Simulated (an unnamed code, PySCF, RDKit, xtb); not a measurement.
# Solving Si2H2O2F+, step by step, part 2 of 2

Given the formula Si2H2O2F+ (charge +1) and nothing else, which arrangement of the atoms is the most stable in the gas at 400 K, and what are its properties?

xtb, the unnamed code and PySCF; isolated molecules. Earlier steps stand in the parts before.

## Step 12: c064b at CCSD(T)/def2-SVP

Input file input.yaml:

```yaml
crystal:
  periodic: [false, false, false]
  atoms:
    - {symbol: F, position_ang: [-0.498946, 2.635075, 2.083234]}
    - {symbol: O, position_ang: [1.453162, 0.716475, 2.311211]}
    - {symbol: O, position_ang: [-0.348648, 0.189711, 0.841695]}
    - {symbol: Si, position_ang: [-0.265642, 1.092949, 2.349925]}
    - {symbol: Si, position_ang: [1.251364, -0.078266, 0.909720]}
    - {symbol: H, position_ang: [-1.009224, 0.521977, 3.466338]}
    - {symbol: H, position_ang: [2.176196, -0.809186, 0.037728]}
basis:
  gaussian:
    orbitals: def2-SVP
total_charge: 1
correlation:
  method: ccsd_t
  frozen_orbitals: {O: 1, F: 1, Si: 5, H: 0}
```

Run with:

```
dft run input.yaml --threads 1 --pin off --max-ram 2610MiB --events-out events.jsonl --progress --plain --runs-dir runs
```

What it wrote, shortened:

```text
Warning: RAYON_NUM_THREADS=1 ignored (pool sized by the plan → 1); use --threads N
Functional definition: HF
  name "HF"
[...]
813 factors; integrals over basis functions are off by at most 9.9e-4 eV
[...]
mean field -22522.80496615 eV, -827.6978160004 hartree, gradient 2.8e-6 eV, S^2 0.000000; 0 other end points of the search recorded, 0 dependent functions left out
13 core orbitals not correlated: weight in the atoms' cores, before any rotation towards them, 1.000 or more for the frozen orbitals, at most 0.000 for the correlated occupied ones
reference -22522.80496615 eV, -827.6978160004 hartree; 14, 14 occupied and 61, 61 virtual orbitals, 813 factors
second order -19.48490212 eV of doubles, -0.00000000 eV of singles
cycle   1  -19.28693827 eV  change    2.0e-1 eV  update   1.2e-1
[...]
cycle   9  -19.96509908 eV  change    1.7e-5 eV  update   3.1e-5
perturbative correction -0.50468192 eV, -0.0185467184 hartree
Total energy: -22543.27474715 eV, -828.4500665773 hartree
```

Wall time 12 s (1 thread of Arm Neoverse N1, shared host); peak memory 0.26 GiB.

## Step 13: The ranking

Energies in kcal/mol from c942b; G adds the thermal terms to the CCSD(T)/def2-SVP + MP2/def2-TZVPP - MP2/def2-SVP energy. The columns left of the relaxed level are at the tight-binding geometries.

```tsv
label	SMILES	spin	GFN2-xTB	HF/STO-3G	r2SCAN-D4/def2-SVP	B3LYP-D3(BJ)/def2-SVP	HF/def2-SVP	MP2/def2-SVP	CCSD(T)/def2-SVP + MP2/def2-TZVPP - MP2/def2-SVP	G	share at equilibrium	T1
c942b	O[Si@H](F)[O+]=[Si]	singlet	0.0	0.0	0.0	0.0	0.0	0.0	0.0	0.0	100.0 %	0.017
c064b	[F][SiH]1[O][SiH][O]1 ‡	singlet	16.8	27.0	11.9	18.0	24.1	15.5	12.0	14.1	< 0.1 %	0.017
c301a	O[SiH+]O[Si]F	singlet	10.5	35.3	18.5	18.2	24.0	22.1	22.4	20.2	< 0.1 %	0.017
```

‡ marks the bonded skeleton alone, with all bonds drawn single: no Lewis structure was assigned that passes a check against the bond lengths.

Lowest found: c942b, `O[Si@H](F)[O+]=[Si]`, a singlet of point group C1. Bond lengths: F1–Si4 1.598 Å, O2–Si4 1.615 Å, O3–Si4 1.750 Å, O3–Si5 1.569 Å, O2–H6 0.967 Å, Si4–H7 1.462 Å. Angles: F1–Si4–O2 114.6°, F1–Si4–O3 102.2°, O2–Si4–O3 100.3°, Si4–O3–Si5 173.3°, F1–Si4–H7 111.5°, O2–Si4–H7 119.3°, O3–Si4–H7 106.2°, Si4–O2–H6 125.5°.

```xyz
7

F     0.7937    1.3167   -1.5138
O     1.1744   -0.3164    0.6069
O     0.1902   -1.2187   -1.6063
Si    1.3609   -0.0782   -0.9799
Si   -0.9758   -2.1727   -2.0437
H     1.6488    0.1551    1.3048
H     2.6364   -0.4149   -1.6097
```

## Step 14: Density, orbitals and dipole (PBE0/def2-TZVPD)

Input file input.yaml:

```yaml
crystal:
  periodic: [false, false, false]
  atoms:
    - symbol: F
      position_ang: [0.793723, 1.316723, -1.513809]
    - symbol: O
      position_ang: [1.174423, -0.316350, 0.606923]
    - symbol: O
      position_ang: [0.190156, -1.218748, -1.606301]
    - symbol: Si
      position_ang: [1.360878, -0.078228, -0.979915]
    - symbol: Si
      position_ang: [-0.975839, -2.172701, -2.043689]
    - symbol: H
      position_ang: [1.648849, 0.155087, 1.304847]
    - symbol: H
      position_ang: [2.636438, -0.414948, -1.609675]
basis:
  gaussian:
    orbitals: def2-TZVPD
total_charge: 1
hamiltonian:
  xc: {name: PBE0}
output: {forces: true, orbitals: {seedname: orbitals}}
```

Run with:

```
dft run input.yaml --threads 1 --pin off --max-ram 2610MiB --events-out events.jsonl --progress --plain --runs-dir runs
```

What it wrote, shortened:

```text
Warning: RAYON_NUM_THREADS=1 ignored (pool sized by the plan → 1); use --threads N
Functional definition: PBE0
  name "PBE0"
[...]
1259 factors; their error is unknown
[...]
mean field -22585.86658023 eV, -830.0152875733 hartree, gradient 3.1e-5 eV, S^2 0.000000; 0 other end points of the search recorded, 0 dependent functions left out
[...]
reference -22585.86662337 eV, -830.0152891586 hartree; 27, 27 occupied and 197, 197 virtual orbitals, 1259 factors
[...]
Atom 2 at     0.190156    -1.218748    -1.606301 Å, force    -0.415248    -0.285262    -0.081311 eV/Å
Atom 3 at     1.360878    -0.078228    -0.979915 Å, force    -0.972424     0.409821     0.129312 eV/Å
Atom 4 at    -0.975839    -2.172701    -2.043689 Å, force     0.888533     0.737713     0.334929 eV/Å
Atom 5 at     1.648849     0.155087     1.304847 Å, force    -0.124478    -0.123090    -0.274452 eV/Å
Atom 6 at     2.636438    -0.414948    -1.609675 Å, force    -0.026190     0.027606     0.049528 eV/Å
Dipole moment:    -0.505819    -1.021631    -0.283189 e Å
```

Run time: 25 s. Hardware: 1 thread of Arm Neoverse N1, shared host; peak memory 0.57 GiB.

## Step 15: Frequencies after a tight-binding relaxation (GFN2-xTB)

Input file start.xyz:

```xyz
7
c942b
F      0.793723     1.316723    -1.513809
O      1.174423    -0.316350     0.606923
O      0.190156    -1.218748    -1.606301
Si     1.360878    -0.078228    -0.979915
Si    -0.975839    -2.172701    -2.043689
H      1.648849     0.155087     1.304847
H      2.636438    -0.414948    -1.609675
```

Run with:

```
xtb start.xyz --gfn 2 --ohess tight --chrg 1
```

What it wrote, shortened:

```text
[...]
         ::                     SUMMARY                     ::
         :::::::::::::::::::::::::::::::::::::::::::::::::::::
         :: total energy             -17.107134481920 Eh    ::
         :: gradient norm              0.000441069382 Eh/a0 ::
         :: HOMO-LUMO gap              3.550302035289 eV    ::
         ::.................................................::
         :: SCC energy               -17.206017136444 Eh    ::
         :: -> isotropic ES            0.144947178554 Eh    ::
         :: -> anisotropic ES          0.001369936627 Eh    ::
         :: -> anisotropic XC         -0.012968478507 Eh    ::
         :: -> dispersion             -0.004230118343 Eh    ::
         :: repulsion energy           0.098882654524 Eh    ::
         :: add. restraining           0.000000000000 Eh    ::
         :: total charge               1.000000000000 e     ::
         :::::::::::::::::::::::::::::::::::::::::::::::::::::
[...]
          | TOTAL ENERGY              -17.107134481920 Eh   |
          | TOTAL ENTHALPY            -17.069637753787 Eh   |
          | TOTAL FREE ENERGY         -17.108993817312 Eh   |
          | GRADIENT NORM               0.000441254874 Eh/α |
[...]
```

## Step 16: Electronic excitations (TD-B3LYP/def2-SVPD)

An in-house driver calls PySCF's response routines at TD-B3LYP/def2-SVPD; it has no typed input.

What it wrote:

```text
coarse grid: 7752 points
cycle   1  E = -829.6950323930  dE =  8.374e-01  |g| = 1.098e+00  |ddm| = 4.137e+00
cycle   2  E = -828.5512953959  dE =  1.144e+00  |g| = 2.544e+00  |ddm| = 3.235e+00
cycle   3  E = -829.8963178599  dE = -1.345e+00  |g| = 4.088e-01  |ddm| = 2.135e+00
cycle   4  E = -829.9272070419  dE = -3.089e-02  |g| = 1.593e-01  |ddm| = 5.467e-01
cycle   5  E = -829.9314533272  dE = -4.246e-03  |g| = 2.722e-02  |ddm| = 1.721e-01
cycle   6  E = -829.9316280672  dE = -1.747e-04  |g| = 8.779e-03  |ddm| = 7.600e-02
cycle   7  E = -829.9316403245  dE = -1.226e-05  |g| = 3.855e-03  |ddm| = 1.019e-02
cycle   8  E = -829.9316430263  dE = -2.702e-06  |g| = 3.884e-04  |ddm| = 4.372e-03
final grid: 68616 points
cycle   9  E = -830.0484542522  dE = -1.208e-05  |g| = 3.262e-03  |ddm| = 2.941e-02
cycle  10  E = -830.0484483493  dE =  5.903e-06  |g| = 6.461e-03  |ddm| = 6.710e-03
cycle  11  E = -830.0484561632  dE = -7.814e-06  |g| = 5.721e-04  |ddm| = 4.678e-03
cycle  12  E = -830.0484562213  dE = -5.811e-08  |g| = 2.013e-04  |ddm| = 7.511e-04
cycle  13  E = -830.0484562277  dE = -6.396e-09  |g| = 3.707e-05  |ddm| = 2.024e-04
cycle  14  E = -830.0484562280  dE = -3.051e-10  |g| = 9.431e-06  |ddm| = 8.157e-05
converged SCF energy = -830.0484562280

Static polarisability (au): isotropic 48.649, principal 42.324 45.137 58.485

Singlet excitations
state   eV       nm        f      main configurations
  1   4.9742    249.3   0.00136   H->L 0.58, H->L+1 0.42
  2   4.9836    248.8   0.00266   H->L+1 0.58, H->L 0.42
  3   5.4845    226.1   0.00180   H-1->L+1 0.84, H-1->L 0.15
  4   5.5146    224.8   0.00793   H-1->L 0.84, H-1->L+1 0.15
  5   6.3356    195.7   0.01134   H-2->L 0.55, H-2->L+1 0.16, H-3->L 0.13
  6   6.4275    192.9   0.02412   H-2->L+1 0.55, H-2->L 0.20, H-3->L+1 0.14
  7   6.6762    185.7   0.00658   H-4->L+1 0.66, H-3->L+1 0.10
  8   6.8659    180.6   0.02726   H-4->L 0.39, H-3->L 0.17, H-5->L+1 0.13

Triplet excitations (Tamm-Dancoff, eV): 4.4485 4.4537 5.0176
```

The roots found:

```tsv
excited state	energy (eV)	strength
1	4.974	0.0014
2	4.984	0.0027
3	5.484	0.0018
4	5.515	0.0079
5	6.336	0.0113
6	6.428	0.0241
7	6.676	0.0066
8	6.866	0.0273
```

## Step 17: NMR shieldings (GIAO PBE0/pcSseg-1)

An in-house driver calls PySCF's response routines at GIAO PBE0/pcSseg-1; it has no typed input.

What it wrote:

```text
coarse grid: 7752 points
cycle   1  E = -829.5604165014  dE =  8.221e-01  |g| = 1.067e+00  |ddm| = 2.539e+00
cycle   2  E = -828.9005918223  dE =  6.598e-01  |g| = 2.100e+00  |ddm| = 1.854e+00
cycle   3  E = -829.7442237356  dE = -8.436e-01  |g| = 3.647e-01  |ddm| = 1.266e+00
cycle   4  E = -829.7683583119  dE = -2.413e-02  |g| = 9.900e-02  |ddm| = 2.455e-01
cycle   5  E = -829.7698307137  dE = -1.472e-03  |g| = 1.715e-02  |ddm| = 6.248e-02
cycle   6  E = -829.7698859824  dE = -5.527e-05  |g| = 5.378e-03  |ddm| = 1.731e-02
cycle   7  E = -829.7698899906  dE = -4.008e-06  |g| = 2.442e-03  |ddm| = 3.680e-03
final grid: 68616 points
cycle   8  E = -829.8233140898  dE = -2.066e-06  |g| = 1.213e-02  |ddm| = 1.182e-02
cycle   9  E = -829.8232571704  dE =  5.692e-05  |g| = 2.152e-02  |ddm| = 1.614e-02
cycle  10  E = -829.8233377907  dE = -8.062e-05  |g| = 1.787e-03  |ddm| = 1.091e-02
cycle  11  E = -829.8233383787  dE = -5.880e-07  |g| = 3.120e-04  |ddm| = 1.055e-03
cycle  12  E = -829.8233383945  dE = -1.575e-08  |g| = 4.678e-05  |ddm| = 1.932e-04
cycle  13  E = -829.8233383948  dE = -3.299e-10  |g| = 2.066e-05  |ddm| = 4.893e-05
converged SCF energy = -829.8233383948

GIAO shielding tensors (ppm)
atom      isotropic    diamagn.    paramagn.     s11        s22        s33       span
  0 F      294.094     468.252    -174.158    224.849    266.772    390.662    165.813
  1 O      266.653     390.464    -123.810    222.265    258.195    319.500     97.236
  2 O       42.208     396.978    -354.770   -145.893   -133.657    406.175    552.068
  3 Si     410.485     877.151    -466.666    352.785    413.551    465.120    112.334
  4 Si     407.235     874.508    -467.273    180.280    182.709    858.717    678.437
  5 H       26.984      28.955      -1.970     19.422     20.436     41.095     21.673
  6 H       26.202      24.935       1.267     22.788     23.307     32.510      9.722
```

Isotropic shieldings, averaged over atoms that the bond graph makes equivalent (absolute, not shifts):

```tsv
atoms	shielding (ppm)
F1	294.1
O2	266.7
O3	42.2
Si4	410.5
Si5	407.2
H6	26.98
H7	26.20
```

## Step 18: One electron fewer at the same geometry (PBE0/def2-TZVPD)

Input file input.yaml:

```yaml
crystal:
  periodic: [false, false, false]
  atoms:
    - {symbol: F, position_ang: [0.793723, 1.316723, -1.513809]}
    - {symbol: O, position_ang: [1.174423, -0.316350, 0.606923]}
    - {symbol: O, position_ang: [0.190156, -1.218748, -1.606301]}
    - {symbol: Si, position_ang: [1.360878, -0.078228, -0.979915]}
    - {symbol: Si, position_ang: [-0.975839, -2.172701, -2.043689]}
    - {symbol: H, position_ang: [1.648849, 0.155087, 1.304847]}
    - {symbol: H, position_ang: [2.636438, -0.414948, -1.609675]}
basis:
  gaussian:
    orbitals: def2-TZVPD
total_charge: 2
hamiltonian:
  xc: pbe0
magnetization:
  spin_polarized: true
  initial_magnetization: 1
```

Run with:

```
dft run input.yaml --threads 1 --pin off --max-ram 2610MiB --events-out events.jsonl --progress --plain --runs-dir runs
```

What it wrote, shortened:

```text
Warning: RAYON_NUM_THREADS=1 ignored (pool sized by the plan → 1); use --threads N
Functional definition: PBE0
  name "PBE0"
[...]
1259 factors; their error is unknown
[...]
mean field -22569.08046843 eV, -829.3984093425 hartree, gradient 3.3e-5 eV, S^2 0.760230; 2 other end points of the search recorded, 0 dependent functions left out
reference -22569.08050901 eV, -829.3984108337 hartree; 27, 26 occupied and 197, 198 virtual orbitals, 1259 factors
Total energy: -22569.08050901 eV, -829.3984108337 hartree
```

It took 54 s on 1 thread of Arm Neoverse N1, shared host; peak memory 0.68 GiB.

Difference from the parent: 16.79 eV.

## Step 19: One electron more at the same geometry (PBE0/def2-TZVPD)

Changes to input.yaml since step 18:

```diff
@@ -11,9 +11,5 @@
 basis:
-  gaussian:
-    orbitals: def2-TZVPD
-total_charge: 2
-hamiltonian:
-  xc: pbe0
-magnetization:
-  spin_polarized: true
-  initial_magnetization: 1
+  gaussian: {orbitals: def2-TZVPD}
+magnetization: {spin_polarized: true, initial_magnetization: 1}
+hamiltonian: {xc: pbe0}
+scf: {lower_state_search: "off"}
```

Run with:

```
dft run input.yaml --threads 1 --pin off --max-ram 2610MiB --events-out events.jsonl --progress --plain --runs-dir runs
```

What it wrote, shortened:

```text
Warning: RAYON_NUM_THREADS=1 ignored (pool sized by the plan → 1); use --threads N
Functional definition: PBE0
  name "PBE0"
[...]
1259 factors; their error is unknown
[...]
mean field -22591.95951172 eV, -830.2391986756 hartree, gradient 1.9e-6 eV, S^2 0.757613; 0 other end points of the search recorded, 0 dependent functions left out
reference -22591.95955531 eV, -830.2392002775 hartree; 28, 27 occupied and 196, 197 virtual orbitals, 1259 factors
Total energy: -22591.95955531 eV, -830.2392002775 hartree
Checks for a lower state left out: stability, starts, cluster_reference, orbital_swaps, neighbouring_geometries, increment
```

Wall time 2.1 min (1 thread of Arm Neoverse N1, shared host); peak memory 0.96 GiB.

Parent less the species with the added electron: 6.09 eV.

## Step 20: The triplet at the same geometry (PBE0/def2-TZVPD)

Changes to input.yaml since step 19:

```diff
@@ -1 +1,3 @@
+basis:
+  gaussian: {orbitals: def2-TZVPD}
 crystal:
@@ -10,6 +12,4 @@
     - {symbol: H, position_ang: [2.636438, -0.414948, -1.609675]}
-basis:
-  gaussian: {orbitals: def2-TZVPD}
-magnetization: {spin_polarized: true, initial_magnetization: 1}
+total_charge: 1
+magnetization: {spin_polarized: true, initial_magnetization: 2}
 hamiltonian: {xc: pbe0}
-scf: {lower_state_search: "off"}
```

Run with:

```
dft run input.yaml --threads 1 --pin off --max-ram 2610MiB --events-out events.jsonl --progress --plain --runs-dir runs
```

What it wrote, shortened:

```text
Warning: RAYON_NUM_THREADS=1 ignored (pool sized by the plan → 1); use --threads N
Functional definition: PBE0
  name "PBE0"
[...]
1259 factors; their error is unknown
[...]
mean field -22581.51966496 eV, -829.8555413836 hartree, gradient 6.9e-6 eV, S^2 2.004247; 4 other end points of the search recorded, 0 dependent functions left out
reference -22581.51970802 eV, -829.8555429659 hartree; 28, 26 occupied and 196, 198 virtual orbitals, 1259 factors
Total energy: -22581.51970802 eV, -829.8555429659 hartree
```

It took 3 min on 1 thread of Arm Neoverse N1, shared host; peak memory 0.97 GiB.

It lies 4.35 eV above the singlet.

## Step 21: Stability of the closed-shell solution (PBE0/def2-SVP)

Input file input.py:

```python
from pyscf import gto, dft

mol = gto.Mole()
mol.atom = [
    ('F', (0.793723, 1.316723, -1.513809)),
    ('O', (1.174423, -0.316350, 0.606923)),
    ('O', (0.190156, -1.218748, -1.606301)),
    ('Si', (1.360878, -0.078228, -0.979915)),
    ('Si', (-0.975839, -2.172701, -2.043689)),
    ('H', (1.648849, 0.155087, 1.304847)),
    ('H', (2.636438, -0.414948, -1.609675)),
]
mol.verbose = 3
mol.basis = 'def2-svp'
mol.spin = 0
mol.max_memory = 1860
mol.charge = 1
mol.build()

mf = dft.RKS(mol, xc='pbe0')
mf = mf.density_fit(auxbasis='def2-universal-jkfit')
mf.max_cycle = 100
mf.grids.level = 3
mf.kernel()
if not mf.converged:
    mf = mf.newton().run(mf.mo_coeff, mf.mo_occ)

e_tot = mf.e_tot
print('E = %.10f Eh' % e_tot)
mo_i, mo_e, stable_i, stable_e = mf.stability(internal=True, external=True, return_status=True)
print('stable: internal', stable_i, 'external', stable_e)
```

Run with:

```
OMP_NUM_THREADS=1 python input.py
```

What it wrote:

```text
converged SCF energy = -829.482926170367
E = -829.4829261704 Eh
<class 'pyscf.df.df_jk.DFRKS'> wavefunction is stable in the internal stability analysis
<class 'pyscf.df.df_jk.DFRKS'> wavefunction is stable in the real -> complex stability analysis
<class 'pyscf.df.df_jk.DFRKS'> wavefunction is stable in the RHF/RKS -> UHF/UKS stability analysis
stable: internal True external True
```

## Step 22: Summary of results

This closing draws on all 2 parts.

| quantity | value |
| --- | --- |
| lowest structure found | O[Si@H](F)[O+]=[Si], singlet, C1 |
| next finalist | [F][SiH]1[O][SiH][O]1 ‡, singlet, 14.1 kcal/mol higher in G |
| share at equilibrium, among the finalists | 100.0 % |
| funnel | 87 starts, 57 minima at GFN2-xTB, 14 screening runs (3 of them triplets), 1 rescued, 4 relaxed, 3 ranked |
| harmonic wavenumbers, lowest and highest (B3LYP-D3(BJ)/def2-SVP) | 82 and 3863 cm⁻¹ |
| rotational constants, same geometry | 0.2085, 0.06219, 0.0521 cm⁻¹ |
| HOMO energy (PBE0/def2-TZVPD) | -14.42 eV |
| LUMO energy (PBE0/def2-TZVPD) | -8.24 eV |
| HOMO–LUMO gap (PBE0/def2-TZVPD) | 6.18 eV |
| lowest excitation (TD-B3LYP/def2-SVPD) | 4.97 eV (f = 0.001) |
| strongest of the states computed, same level | 6.87 eV (f = 0.027) |
| lowest triplet excitation, same level, Tamm-Dancoff | 4.45 eV |
| vertical ionisation energy | 16.79 eV |
| vertical recombination energy (electron added) | 6.09 eV |
| vertical triplet less singlet | +4.35 eV |

In words: `O[Si@H](F)[O+]=[Si]` comes out lowest. The margin of 14.1 kcal/mol over the next finalist is beyond the usual error of the last level; it says nothing of structures that weren't ranked. GFN2-xTB, HF/STO-3G, r2SCAN-D4/def2-SVP, B3LYP-D3(BJ)/def2-SVP, HF/def2-SVP and MP2/def2-SVP already put its bonding pattern lowest among the structures in one piece. 3 minima inside the window were never screened. The search is not exhaustive (a finite list of starts, one conformer a finalist), so a lower isomer can't be ruled out. Patterns outside the rules of the enumeration were met only by chance.

‡ marks the bonded skeleton alone, with all bonds drawn single: no Lewis structure was assigned that passes a check against the bond lengths.
